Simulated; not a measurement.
# Co: a trial structure relaxed

Where does Co go from the start given, alpha-gallium type (Cmce, No. 64)?

Computed with an electronic-structure code (DFT PBE, scalar-relativistic, plane waves, PAW, unless a step's input says otherwise).

### 1 The starting structure

It takes space group Cmce (No. 64, orthorhombic). The conventional cell has a = 3.776 Å, b = 6.400 Å, c = 3.781 Å, α = 90.00°, β = 90.00°, γ = 90.00°. Co (site symmetry m) has 7 Co at 2.04 to 2.34 Å as nearest neighbours.

Coordinates:

```cif
data_structure
_symmetry_space_group_name_H-M 'P 1'
_symmetry_Int_Tables_number 1
_cell_length_a 3.7154
_cell_length_b 3.7154
_cell_length_c 3.7812
_cell_angle_alpha 90.000
_cell_angle_beta 90.000
_cell_angle_gamma 118.916
_cell_volume 45.69
loop_
_atom_site_label
_atom_site_type_symbol
_atom_site_fract_x
_atom_site_fract_y
_atom_site_fract_z
_atom_site_occupancy
Co1 Co 0.15250 0.84750 0.07850 1
Co2 Co 0.65250 0.34750 0.42150 1
Co3 Co 0.84750 0.15250 0.92150 1
Co4 Co 0.34750 0.65250 0.57850 1
```

(A quick probe on a coarse mesh, which set the mesh and smearing, is not shown.)

### 3 A loose first relaxation

input.yaml

```yaml
crystal:
  lattice:
    - [1.8880756888, -3.1999381528, 0.0]
    - [1.8880756888, 3.1999381528, 0.0]
    - [0.0, 0.0, 3.7811743028]
  atoms:
    - { symbol: Co, position: [0.1525, 0.8475, 0.0785], spin: 1.71 }
    - { symbol: Co, position: [0.6525, 0.3475, 0.4215], spin: 1.71 }
    - { symbol: Co, position: [0.8475, 0.1525, 0.9215], spin: 1.71 }
    - { symbol: Co, position: [0.3475, 0.6525, 0.5785], spin: 1.71 }
basis:
  ecutwfc: 420
kpoints:
  mp_grid: { grid: [6, 6, 4] }
hamiltonian:
  xc: pbe
scf:
  occupations: { method: gaussian, width: 0.1 }
  lower_state_search: "off"
output:
  forces: true
  stress: true
  eigenvalues: true
  populations: true
magnetization:
  spin_polarized: true
relax:
  adjacent_minimum: "off"
  f_tol: 0.04
  max_steps: 70
  cell: { stress_tol: 0.4 }
```

Further runs follow: rough relaxation on the coarse mesh; full relaxation.

Before running it: what results should come out?

The runs gave:

| quantity | value |
| --- | --- |
| cell (conventional) | a = 2.562 Å, b = 4.128 Å, c = 8.785 Å, α = 90.00°, β = 90.00°, γ = 90.00° |
| space group | Fmmm (No. 69) |
| volume | 11.61 Å³/atom |
| gap on the mesh | none (metal) |
| largest moment | 1.77 μB |

What this shows: The structure ended in another space group than at the start: Cmce to Fmmm.

Wall times: PBE single point (4 atoms), 51 s; PBE cell relaxation (3 runs, 2 to 4 atoms), 69 s to 44 min each. They ran on one thread (processor not recorded). Each time covers all that its run computed. The program was a development build.
